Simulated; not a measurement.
# TmH: from a guess to a relaxed structure, part 2 of 3

Where does this trial cell of TmH go when cell and atoms are let free?

DFT PBE, scalar-relativistic, plane waves, PAW; 4f electrons in the core of a trivalent norm-conserving potential.

### Step 4. Final relaxation

The end of the coarse run is made exact in the group found at a tolerance of 0.06 Å and reduced to its primitive cell.

input.yaml

```yaml
crystal:
  lattice:
    - [0.0, 3.32334417, 3.32334417]
    - [3.32334417, 0.0, 3.32334417]
    - [3.32334417, 3.32334417, 0.0]
  atoms:
    - { symbol: Tm, position: [0.25, 0.25, 0.25] }
    - { symbol: Tm, position: [0.0, 0.0, 0.0] }
    - { symbol: H, position: [0.5, 0.5, 0.5] }
    - { symbol: H, position: [0.75, 0.75, 0.75] }
basis:
  ecutwfc: 690
kpoints:
  mp_grid: { grid: [12, 12, 12] }
hamiltonian:
  xc: pbe
  pseudopotentials:
    kind: paw
    paw: { Tm: "pseudopotentials/pbe/nc/lanthanide_3plus/Tm.nc.paw" }
scf:
  occupations: { method: gaussian, width: 0.1 }
output:
  forces: true
  stress: true
  eigenvalues: true
  write_density: true
  write_potential: true
  elf: true
  volumetric_format: npy
relax:
  adjacent_minimum: "off"
  f_tol: 0.01
  max_steps: 80
  cell: { stress_tol: 0.05 }
```

On the command line:

```sh
dft run input.yaml --threads 1 --pin off --max-ram 2560MiB --backend cpu --events-out ev --progress --plain --runs-dir out
```

What it wrote:

```text
Warning: RAYON_NUM_THREADS=1 ignored (pool sized by the plan → 1); use --threads N
Tm: read from a norm-conserving record beside PAW files; such a site has no one-centre terms, and under a hybrid no exact exchange with its core (scaled_semilocal), whatever hamiltonian.pseudopotentials.frozen_core_exchange says
Engine: dft, x86_64-unknown-linux-gnu
Pseudopotentials: kind: paw
Pseudopotential: Tm, nc, valence charge 11, recommended cutoff 680.284656 eV (normal), <dir>
Pseudopotential: H, paw, valence charge 1, recommended cutoff 420 eV (normal), H.paw
Functional definition: PBE
  parameter kappa = 0.804
  parameter beta = 0.06672455060314922
  exchange = pbe_x(kappa = kappa, mu = beta*pi^2/3)
  correlation = pbe_c(beta = beta)
Crystal: 4 atoms, lattice volume = 73.410 Å³
Basis set: ecut = 690 eV, 2975 PW (Γ), exchange–correlation on 90×90×90 points (8 copies of the dense FFT grid, shifted against one another)
Bands: 16, of which v1, the nominal top of the filled ones, is band 12 counted from 1 (11 counted from 0)
Symmetry: 48 space group operations
Space group: Fd-3m (ITA 227), of the structure as read, at distance tolerance 4.2e-5 Å
k-points: 72 of 1728
Non-local potential: Tm, projectors of the file, l = 0: 2, l = 1: 2, l = 2: 2, l = 3: 1
Non-local potential: H, projectors of the file, l = 0: 2, l = 1: 1
PAW form: soft (Blöchl's): semilocal exchange-correlation on the pseudo side does not see the compensation charge
PAW one-centre angular grid: H, 110 points (default); XC on 64 Gauss nodes
Initial density: superposition of atomic densities (chi_scale 0.1, normalization cell, long waves kept (reshape's long-wave potential 0.00 eV rms))
Initial wavefunctions: pseudopotential atomic-orbital guess
Functional: x = pbe(κ = 0.804, μ = 0.2195149727645171), c = pbe(β = 0.06672455060314922)
SCF iter   1: F=—  HF=-2522.565616 eV  |F-HF|=—  |Δ(HF+E_count)|=         —  Δρ=1.66e-2  dr2=3.35e-1  ethr=3.10e-3  ⟨swp⟩=4.2  Hψ=4912  notcnv=0
preconditioner: auto → Kerker (q_TF=auto, 2.264 Å⁻¹)  [metal: Δε(μ)=0.022 eV  Ē_g=3.416 eV  σ=0.100 eV  W_gap=0.13  n_scr=14 (ndim 8)  ℏωp=12.3 eV  f_vac=0.000  D(μ)=3.49/eV (n_scr^D=26)]
SCF iter   2: F=—  HF=-2522.488955 eV  |F-HF|=—  |Δ(HF+E_count)|=   7.67e-2  Δρ=7.68e-3  dr2=7.60e-2  ethr=1.40e-3  ⟨swp⟩=1.5  Hψ=1776  notcnv=0  defer=1
SCF iter   3: F=—  HF=-2522.471102 eV  |F-HF|=—  |Δ(HF+E_count)|=   1.79e-2  Δρ=1.99e-3  dr2=1.73e-3  ethr=3.17e-4  ⟨swp⟩=2.9  Hψ=2185  notcnv=0  defer=1
SCF iter   4: F=—  HF=-2522.471720 eV  |F-HF|=—  |Δ(HF+E_count)|=   6.18e-4  Δρ=2.88e-4  dr2=1.23e-4  ethr=7.23e-6  ⟨swp⟩=2.3  Hψ=1603  notcnv=0  defer=1
SCF iter   5: F=—  HF=-2522.471719 eV  |F-HF|=—  |Δ(HF+E_count)|=   1.33e-6  Δρ=7.89e-5  dr2=5.09e-6  ethr=5.12e-7  ⟨swp⟩=2.0  Hψ=1453  notcnv=0  defer=1
SCF iter   6: F=—  HF=-2522.471775 eV  |F-HF|=—  |Δ(HF+E_count)|=   5.65e-5  Δρ=1.07e-5  dr2=8.04e-8  ethr=4.17e-10  ⟨swp⟩=7.3  Hψ=8146  notcnv=0
SCF iter   7: F=-2522.471775 eV  HF=-2522.471775 eV  |F-HF|=6.43e-10  |Δ(HF+E_count)|=   6.72e-8  Δρ=1.49e-6  dr2=1.90e-9  ethr=3.35e-10  ⟨swp⟩=5.6  Hψ=6523  notcnv=0
SCF 1 converged in 7 iterations: F = -2522.471775 eV  dr2 = 1.90e-9
relax step   1: F+E_penalty+E_count = -2522.47177535 eV  Δ(F+E_penalty+E_count) = +0.000e0 eV  max|allowed force component| = 2.324e-17 eV/Å  Δτ_max = 0.0000 Å  P = +1.260 GPa  Ω = 73.410 Å³  (7 SCF iters, dr2 threshold 1.00e-7 eV, accepted)
Crystal: 4 atoms, lattice volume = 76.396 Å³
Basis set: ecut = 690 eV, 3143 PW (Γ), exchange–correlation on 90×90×90 points (8 copies of the dense FFT grid, shifted against one another)
Initial density: handed on by an earlier stage of this run
Initial wavefunctions: those handed on with the density
iter 1 solved again at ethr=8.37e-6 eV; its pass at ethr=3.10e-3 eV (dr2=2.01e-3 eV) is discarded
SCF iter   1: F=—  HF=-2522.483264 eV  |F-HF|=—  |Δ(HF+E_count)|=         —  Δρ=1.60e-3  dr2=1.93e-3  ethr=8.37e-6  ⟨swp⟩=2.4  Hψ=8297  notcnv=0
preconditioner: auto → Kerker (q_TF=auto, 2.249 Å⁻¹)  [metal: Δε(μ)=0.018 eV  Ē_g=3.151 eV  σ=0.100 eV  W_gap=0.10  n_scr=14 (ndim 8)  ℏωp=12.0 eV  f_vac=0.000  D(μ)=4.02/eV (n_scr^D=26)]
SCF iter   2: F=—  HF=-2522.482998 eV  |F-HF|=—  |Δ(HF+E_count)|=   2.67e-4  Δρ=8.56e-4  dr2=4.67e-4  ethr=8.03e-6  ⟨swp⟩=1.3  Hψ=1180  notcnv=0
SCF iter   3: F=—  HF=-2522.482971 eV  |F-HF|=—  |Δ(HF+E_count)|=   2.67e-5  Δρ=1.85e-4  dr2=1.88e-5  ethr=1.94e-6  ⟨swp⟩=2.0  Hψ=1381  notcnv=0
SCF iter   4: F=—  HF=-2522.483040 eV  |F-HF|=—  |Δ(HF+E_count)|=   6.87e-5  Δρ=2.97e-5  dr2=4.47e-7  ethr=7.84e-8  ⟨swp⟩=2.1  Hψ=1324  notcnv=0
SCF iter   5: F=-2522.483040 eV  HF=-2522.483040 eV  |F-HF|=8.15e-9  |Δ(HF+E_count)|=   3.08e-7  Δρ=4.00e-6  dr2=7.39e-9  ethr=1.67e-9  ⟨swp⟩=9.7  Hψ=8410  notcnv=0
SCF 2 converged in 5 iterations: F = -2522.483040 eV  dr2 = 7.39e-9
relax step   2: F+E_penalty+E_count = -2522.48304009 eV  Δ(F+E_penalty+E_count) = -1.126e-2 eV  max|allowed force component| = 4.164e-17 eV/Å  Δτ_max = 0.0000 Å  P = +0.454 GPa  Ω = 76.396 Å³  energy of the carried Pulay correction = -4.941e-3 eV  (5 SCF iters, dr2 threshold 4.00e-7 eV, accepted)
Crystal: 4 atoms, lattice volume = 78.185 Å³
Basis set: ecut = 690 eV, 3215 PW (Γ), exchange–correlation on 90×90×90 points (8 copies of the dense FFT grid, shifted against one another)
iter 1 solved again at ethr=2.72e-6 eV; its pass at ethr=3.10e-3 eV (dr2=6.52e-4 eV) is discarded
SCF iter   1: F=—  HF=-2522.482407 eV  |F-HF|=—  |Δ(HF+E_count)|=         —  Δρ=8.46e-4  dr2=5.91e-4  ethr=2.72e-6  ⟨swp⟩=3.1  Hψ=8236  notcnv=0
preconditioner: auto → Kerker (q_TF=auto, 2.241 Å⁻¹)  [metal: Δε(μ)=0.022 eV  Ē_g=3.088 eV  σ=0.100 eV  W_gap=0.12  n_scr=14 (ndim 8)  ℏωp=11.9 eV  f_vac=0.000  D(μ)=4.31/eV (n_scr^D=50)]
SCF iter   2: F=—  HF=-2522.482316 eV  |F-HF|=—  |Δ(HF+E_count)|=   9.13e-5  Δρ=4.47e-4  dr2=1.38e-4  ethr=2.46e-6  ⟨swp⟩=1.5  Hψ=1195  notcnv=0
SCF iter   3: F=—  HF=-2522.482374 eV  |F-HF|=—  |Δ(HF+E_count)|=   5.79e-5  Δρ=1.04e-4  dr2=6.15e-6  ethr=5.75e-7  ⟨swp⟩=2.0  Hψ=1358  notcnv=0
SCF iter   4: F=-2522.482377 eV  HF=-2522.482377 eV  |F-HF|=8.25e-8  |Δ(HF+E_count)|=   2.76e-6  Δρ=1.66e-5  dr2=1.43e-7  ethr=1.67e-9  ⟨swp⟩=7.4  Hψ=7674  notcnv=0
SCF 3 converged in 4 iterations: F = -2522.482377 eV  dr2 = 1.43e-7
relax step   3: F+E_penalty+E_count = -2522.48237667 eV  Δ(F+E_penalty+E_count) = +6.634e-4 eV  max|allowed force component| = 4.395e-17 eV/Å  Δτ_max = 0.0000 Å  P = -0.053 GPa  Ω = 78.185 Å³  energy of the carried Pulay correction = -7.808e-3 eV  (4 SCF iters, dr2 threshold 4.00e-7 eV, accepted)
Crystal: 4 atoms, lattice volume = 77.993 Å³
iter 1 solved again at ethr=4.17e-8 eV; its pass at ethr=3.10e-3 eV (dr2=1.00e-5 eV) is discarded
SCF iter   1: F=—  HF=-2522.482657 eV  |F-HF|=—  |Δ(HF+E_count)|=         —  Δρ=9.74e-5  dr2=7.04e-6  ethr=4.17e-8  ⟨swp⟩=2.2  Hψ=7447  notcnv=0
preconditioner: auto → Kerker (q_TF=auto, 2.242 Å⁻¹)  [metal: Δε(μ)=0.023 eV  Ē_g=3.087 eV  σ=0.100 eV  W_gap=0.13  n_scr=14 (ndim 8)  ℏωp=11.9 eV  f_vac=0.000  D(μ)=4.30/eV (n_scr^D=50)]
SCF iter   2: F=—  HF=-2522.482713 eV  |F-HF|=—  |Δ(HF+E_count)|=   5.61e-5  Δρ=4.79e-5  dr2=1.43e-6  ethr=2.93e-8  ⟨swp⟩=1.8  Hψ=1245  notcnv=0
SCF iter   3: F=—  HF=-2522.482713 eV  |F-HF|=—  |Δ(HF+E_count)|=   1.28e-7  Δρ=1.12e-5  dr2=5.38e-8  ethr=5.97e-9  ⟨swp⟩=2.0  Hψ=1312  notcnv=0
SCF iter   4: F=-2522.482713 eV  HF=-2522.482713 eV  |F-HF|=8.50e-11  |Δ(HF+E_count)|=   1.93e-8  Δρ=2.02e-6  dr2=1.61e-9  ethr=2.96e-11  ⟨swp⟩=7.6  Hψ=6284  notcnv=0
SCF 4 converged in 4 iterations: F = -2522.482713 eV  dr2 = 1.61e-9
relax step   4: F+E_penalty+E_count = -2522.48271325 eV  Δ(F+E_penalty+E_count) = -3.366e-4 eV  max|allowed force component| = 9.250e-17 eV/Å  Δτ_max = 0.0000 Å  P = -0.000 GPa  Ω = 77.993 Å³  energy of the carried Pulay correction = -7.503e-3 eV  (4 SCF iters, dr2 threshold 7.10e-9 eV, accepted)
Initial wavefunctions: pseudopotential atomic-orbital guess (no wavefunctions were taken with the density)
iter 1 solved again at ethr=1.26e-7 eV; its pass at ethr=3.10e-3 eV (dr2=3.03e-5 eV) is discarded
SCF iter   1: F=—  HF=-2522.492789 eV  |F-HF|=—  |Δ(HF+E_count)|=         —  Δρ=2.99e-4  dr2=4.26e-6  ethr=1.26e-7  ⟨swp⟩=3.0  Hψ=8845  notcnv=0
preconditioner: auto → Kerker (q_TF=auto, 2.242 Å⁻¹)  [metal: Δε(μ)=0.023 eV  Ē_g=3.088 eV  σ=0.100 eV  W_gap=0.13  n_scr=14 (ndim 8)  ℏωp=11.9 eV  f_vac=0.000  D(μ)=4.30/eV (n_scr^D=50)]
SCF iter   2: F=—  HF=-2522.492813 eV  |F-HF|=—  |Δ(HF+E_count)|=   2.32e-5  Δρ=1.55e-4  dr2=1.14e-6  ethr=1.77e-8  ⟨swp⟩=1.4  Hψ=1441  notcnv=0
SCF iter   3: F=—  HF=-2522.492869 eV  |F-HF|=—  |Δ(HF+E_count)|=   5.65e-5  Δρ=2.59e-6  dr2=2.32e-9  ethr=4.75e-9  ⟨swp⟩=2.0  Hψ=1880  notcnv=0
SCF iter   4: F=—  HF=-2522.492869 eV  |F-HF|=—  |Δ(HF+E_count)|=  9.37e-11  Δρ=4.42e-7  dr2=6.23e-11  ethr=9.67e-12  ⟨swp⟩=2.0  Hψ=2028  notcnv=0
SCF iter   5: F=-2522.492869 eV  HF=-2522.492869 eV  |F-HF|=4.55e-12  |Δ(HF+E_count)|=  3.87e-11  Δρ=1.04e-7  dr2=5.73e-12  ethr=1.00e-12  ⟨swp⟩=5.6  Hψ=5074  notcnv=0
SCF 5 converged in 5 iterations: F = -2522.492869 eV  dr2 = 5.73e-12
relax step   5: F+E_penalty+E_count = -2522.49286915 eV  Δ(F+E_penalty+E_count) = -1.016e-2 eV  max|allowed force component| = 7.401e-17 eV/Å  Δτ_max = 0.0000 Å  P = +0.191 GPa  Ω = 77.993 Å³  stress off target by 1.91e-1 GPa  SCF on the basis re-selected at this cell (its energy is not comparable with the rows above)  (5 SCF iters)
basis re-selected at this cell: Δ(F+E_penalty+E_count) = -1.016e-2 eV, ΔP = +0.192 GPa vs the last step (what re-selecting the basis moved, of the pressure what is left beyond the Pulay correction that the steps carried, after the strain that the cell walked since its last selection, with what the two solves' SCF thresholds leave and, on support functions, any second-order correction that the steps lacked; it is no measure of the basis error at this ecutwfc). This SCF's stress stands 1.91e-1 GPa from its target on what of the cell is left free (relax.cell.stress_tol is 5.00e-2 GPa) and its largest allowed force component is 7.40e-17 eV/Å (relax.f_tol is 1.00e-2 eV/Å): not within both, so this SCF does not close the relaxation
Crystal: 4 atoms, lattice volume = 78.689 Å³
Basis set: ecut = 690 eV, 3287 PW (Γ), exchange–correlation on 90×90×90 points (8 copies of the dense FFT grid, shifted against one another)
iter 1 solved again at ethr=5.28e-7 eV; its pass at ethr=3.10e-3 eV (dr2=1.27e-4 eV) is discarded
SCF iter   1: F=—  HF=-2522.492174 eV  |F-HF|=—  |Δ(HF+E_count)|=         —  Δρ=3.22e-4  dr2=8.27e-5  ethr=5.28e-7  ⟨swp⟩=3.2  Hψ=8236  notcnv=0
preconditioner: auto → Kerker (q_TF=auto, 2.238 Å⁻¹)  [metal: Δε(μ)=0.006 eV  Ē_g=3.080 eV  σ=0.100 eV  W_gap=0.04  n_scr=14 (ndim 8)  ℏωp=11.8 eV  f_vac=0.000  D(μ)=4.42/eV (n_scr^D=50)]
SCF iter   2: F=—  HF=-2522.492218 eV  |F-HF|=—  |Δ(HF+E_count)|=   4.36e-5  Δρ=1.72e-4  dr2=1.99e-5  ethr=3.45e-7  ⟨swp⟩=1.3  Hψ=1178  notcnv=0
SCF iter   3: F=—  HF=-2522.492218 eV  |F-HF|=—  |Δ(HF+E_count)|=   2.56e-7  Δρ=3.95e-5  dr2=7.64e-7  ethr=8.31e-8  ⟨swp⟩=2.0  Hψ=1382  notcnv=0
SCF iter   4: F=-2522.492218 eV  HF=-2522.492218 eV  |F-HF|=9.89e-9  |Δ(HF+E_count)|=   4.62e-7  Δρ=5.11e-6  dr2=1.28e-8  ethr=3.82e-10  ⟨swp⟩=10.0  Hψ=8521  notcnv=0
SCF 6 converged in 4 iterations: F = -2522.492218 eV  dr2 = 1.28e-8
relax step   6: F+E_penalty+E_count = -2522.49221813 eV  Δ(F+E_penalty+E_count) = +6.510e-4 eV  max|allowed force component| = 3.702e-17 eV/Å  Δτ_max = 0.0000 Å  P = +0.029 GPa  Ω = 78.689 Å³  energy of the carried Pulay correction = -1.126e-3 eV  (4 SCF iters, dr2 threshold 9.16e-8 eV, accepted)
iter 1 solved again at ethr=1.16e-7 eV; its pass at ethr=3.10e-3 eV (dr2=2.78e-5 eV) is discarded
SCF iter   1: F=—  HF=-2522.493310 eV  |F-HF|=—  |Δ(HF+E_count)|=         —  Δρ=3.90e-5  dr2=8.19e-8  ethr=1.16e-7  ⟨swp⟩=3.0  Hψ=8875  notcnv=0
preconditioner: auto → Kerker (q_TF=auto, 2.238 Å⁻¹)  [metal: Δε(μ)=0.006 eV  Ē_g=3.078 eV  σ=0.100 eV  W_gap=0.04  n_scr=14 (ndim 8)  ℏωp=11.8 eV  f_vac=0.000  D(μ)=4.43/eV (n_scr^D=50)]
SCF iter   2: F=—  HF=-2522.493371 eV  |F-HF|=—  |Δ(HF+E_count)|=   6.16e-5  Δρ=2.03e-5  dr2=2.38e-8  ethr=3.41e-10  ⟨swp⟩=2.2  Hψ=1544  notcnv=0
SCF iter   3: F=—  HF=-2522.493371 eV  |F-HF|=—  |Δ(HF+E_count)|=   1.22e-7  Δρ=7.93e-7  dr2=2.83e-10  ethr=9.92e-11  ⟨swp⟩=2.0  Hψ=1878  notcnv=0
SCF iter   4: F=-2522.493371 eV  HF=-2522.493371 eV  |F-HF|=9.09e-13  |Δ(HF+E_count)|=  3.47e-10  Δρ=1.41e-7  dr2=1.12e-11  ethr=1.00e-12  ⟨swp⟩=6.3  Hψ=5535  notcnv=0
SCF 7 converged in 4 iterations: F = -2522.493371 eV  dr2 = 1.12e-11
relax step   7: F+E_penalty+E_count = -2522.49337140 eV  Δ(F+E_penalty+E_count) = -1.153e-3 eV  max|allowed force component| = 4.048e-17 eV/Å  Δτ_max = 0.0000 Å  P = +0.038 GPa  Ω = 78.689 Å³  stress off target by 3.85e-2 GPa  SCF on the basis re-selected at this cell (its energy is not comparable with the rows above)  (4 SCF iters)
basis re-selected at this cell: Δ(F+E_penalty+E_count) = -1.153e-3 eV, ΔP = +0.010 GPa vs the last step (what re-selecting the basis moved, of the pressure what is left beyond the Pulay correction that the steps carried, after the strain that the cell walked since its last selection, with what the two solves' SCF thresholds leave and, on support functions, any second-order correction that the steps lacked; it is no measure of the basis error at this ecutwfc). This SCF's stress stands 3.85e-2 GPa from its target on what of the cell is left free (relax.cell.stress_tol is 5.00e-2 GPa) and its largest allowed force component is 4.05e-17 eV/Å (relax.f_tol is 1.00e-2 eV/Å): within both
SCF converged after 4 iterations
Free energy (F): -2522.493371 eV
Harris-Foulkes:  -2522.493371 eV  (|F-HF|=9.09e-13)
Internal energy: -2522.471209 eV  (E = F + TS)
E sigma→0 (E₀):  -2522.482290 eV
Entropy (-TS):   -0.022163 eV (-5.541 meV/atom)
Fermi energy:    7.544854 eV
--- Per-component energies (eV) ---
  E_band       = -364.333734
  E_kinetic    = 645.815415
  E_local      = -1478.165332  (includes V_loc(G=0)·N_el)
  E_nonlocal   = -32.468110
  E_hartree    = 470.682682
  E_xc         = -648.338498
  E_vxc        = -439.998782  (∫ρ·V_xc dr)
  E_paw        = -0.714698  (= ΣΔE_a)
  E_vpaw       = -0.882269  (= ΣTr[D̂ρ^β])
  E_aug_tail   = 0.000009  (compensation charges beyond the density's cutoff)
  E_ewald      = -1479.282677
  E_smearing   = -0.022163  (= −TS)
  E_closure    = 0.000000  (closes the sum)
  Σ components = -2522.493371   (vs F -2522.493371, Δ=0.00e0)
--- Forces (eV/Å), atoms counted from 1 ---
  atom   1  Tm     0.00000000    -0.00000000    -0.00000000
  atom   2  Tm     0.00000000     0.00000000     0.00000000
  atom   3  H      0.00000000    -0.00000000     0.00000000
  atom   4  H     -0.00000000     0.00000000    -0.00000000
  max |Σ_I F_I| component: 3.24e-17 eV/Å
--- Stress (GPa, compression-positive) ---
        0.038489       0.000000       0.000000
        0.000000       0.038489       0.000000
        0.000000       0.000000       0.038489
  P = ⅓ Tr σ = 0.0385 GPa (0.385 kbar)
--- Band table (eV; the first three rows and the last of 72) ---
  k-point 0: bands = ["-45.8874", "-45.6829", "-18.9608", "-18.9608", "-18.9608", "-18.3032", "-18.3032", "-18.3032", "1.1913", "6.8614", "7.3844", "7.3844", "7.8643", "7.8643", "7.8643", "9.4441"]
  k-point 1: bands = ["-45.8849", "-45.6856", "-18.9660", "-18.9660", "-18.9600", "-18.3048", "-18.2974", "-18.2974", "1.2752", "6.6266", "7.2874", "7.2874", "8.0152", "8.0152", "8.1074", "8.5983"]
  k-point 2: bands = ["-45.8775", "-45.6931", "-18.9803", "-18.9803", "-18.9587", "-18.3091", "-18.2823", "-18.2823", "1.5199", "6.2033", "7.1594", "7.1594", "7.7218", "8.2578", "8.2578", "8.5525"]
  k-point 71: bands = ["-45.7858", "-45.7858", "-19.1100", "-19.1100", "-18.6395", "-18.6395", "-18.1497", "-18.1497", "3.9180", "3.9180", "6.5563", "6.5563", "8.4103", "8.4103", "8.4259", "8.4259"]
--- Relaxed structure (5 steps of the walk, 5 accepted, 2 SCFs on fresh bases) ---
  F+E_penalty+E_count = -2522.49337140 eV   max|allowed force component| = 4.048e-17 eV/Å   (the final SCF, on the basis selected at the relaxed cell)
  cell:  # Å, volume = 78.6886 Å³
    - [-1.466511763217762e-33, 3.4011618978943092, 3.4011618978943092]
    - [3.4011618978943092, -1.144866403641228e-33, 3.4011618978943092]
    - [3.4011618978943092, 3.4011618978943092, 7.101674770848228e-34]
  atoms:
    - { symbol: Tm, position: [0.24999999999999997, 0.24999999999999997, 0.24999999999999997] }
    - { symbol: Tm, position: [6.869675056583247e-34, -5.915888888797523e-34, -1.429471927415565e-33] }
    - { symbol: H, position: [0.49999999999999994, 0.49999999999999994, 0.49999999999999994] }
    - { symbol: H, position: [0.7499999999999999, 0.7499999999999999, 0.7499999999999999] }
```

It took 2.7 min on 1 thread of AMD EPYC (Zen 3), shared host; peak memory 0.5 GiB.

Step by step:

```csv
step,energy from step 1 (eV/cell),largest force component (eV/Å),pressure (GPa),volume (Å³)
1,0.0000,0.0000,1.26,73.41
2,-0.0113,0.0000,0.45,76.40
3,-0.0106,0.0000,-0.05,78.18
4,-0.0109,0.0000,0.00,77.99
5,-0.0211,0.0000,0.19,77.99
6,-0.0204,0.0000,0.03,78.69
7,-0.0216,0.0000,0.04,78.69
```

Step 1 is the start. Steps 5, 7 each repeat the geometry before them on a plane-wave basis chosen anew, so the energy can jump there without any move.

Lengths and angles in the start's conventional setting:

|  | before | after | change |
| --- | --- | --- | --- |
| a (Å) | 6.647 | 6.802 | +2.3 % |
| b (Å) | 6.647 | 6.802 | +2.3 % |
| c (Å) | 6.647 | 6.802 | +2.3 % |
| volume (Å³/atom) | 18.35 | 19.67 | +7.2 % |
| shortest distance (Å) | 2.878 | 2.945 | +2.3 % |
| space group (0.01 Å) | Fd-3m | Fd-3m | same |

Forces and stress were held to the start's 48 operations: a distortion of lower symmetry was not tested.

The maps below are laid out on this run's own conventional cell (a, b, c = 6.802, 6.802, 6.802 Å).

Density in a lattice plane of the grid's cell (edges 6.80 and 6.80 Å, at 0.000 of the third edge), which holds Tm and H.

Ten even steps from ' ' (0.07 e/Å³) to '@' (3.28 e/Å³):
```
%%@@##::              ......              ::##@@
##++::                                      ::++
....                                          ..
                                                
                                                
                                                
                      ......                    
                    ::++##++::                  
....              ::##@@%%@@##::              ..
==::              --@@##--##@@--              ::
....              ::##@@%%@@##::              ..
                    ::++##++::                  
                      ......                    
                                                
                                                
                                                
....                                          ..
##++::                                      ::++
%%@@##::              ......              ::##@@
--##@@--              ::==::              --@@##
```
Columns run along the first of these edges and rows up along the second, over one cell in 24 and 20 even steps from the bottom left corner. Atoms in the plane (fractional): Tm at (0.00, 0.00), Tm at (0.50, 0.50), H at (0.00, 0.50), H at (0.50, 1.00).

ELF in the same plane.

Values, 12 rows by 12 columns:
```
0.85 0.77 0.14 0.26 0.26 0.81 0.98 0.82 0.26 0.26 0.14 0.77
0.23 0.14 0.25 0.26 0.19 0.26 0.36 0.26 0.19 0.26 0.24 0.14
0.23 0.26 0.26 0.23 0.26 0.26 0.23 0.26 0.26 0.22 0.26 0.26
0.36 0.26 0.19 0.26 0.25 0.14 0.23 0.14 0.24 0.26 0.19 0.26
0.98 0.81 0.26 0.26 0.14 0.77 0.85 0.77 0.14 0.26 0.26 0.82
1.00 0.98 0.36 0.23 0.23 0.85 0.04 0.85 0.23 0.23 0.36 0.98
0.98 0.82 0.26 0.26 0.14 0.77 0.85 0.77 0.14 0.26 0.26 0.81
0.36 0.26 0.19 0.26 0.24 0.14 0.23 0.14 0.25 0.26 0.19 0.26
0.23 0.26 0.26 0.22 0.26 0.26 0.23 0.26 0.26 0.23 0.26 0.26
0.23 0.14 0.24 0.26 0.19 0.26 0.36 0.26 0.19 0.26 0.25 0.14
0.85 0.77 0.14 0.26 0.26 0.82 0.98 0.81 0.26 0.26 0.14 0.77
0.04 0.85 0.23 0.23 0.36 0.98 1.00 0.98 0.36 0.23 0.23 0.85
```
Columns run along the first of these edges and rows up along the second, over one cell in 12 and 12 even steps from the bottom left corner. Atoms in the plane (fractional): Tm at (0.00, 0.00), Tm at (0.50, 0.50), H at (0.00, 0.50), H at (0.50, 1.00).

Both are smooth fields of the valence electrons: close to the nuclei they are not physical.

The highest ELF values outside the cores: 1.00 at H.

(Continued in part 3 of 3.)
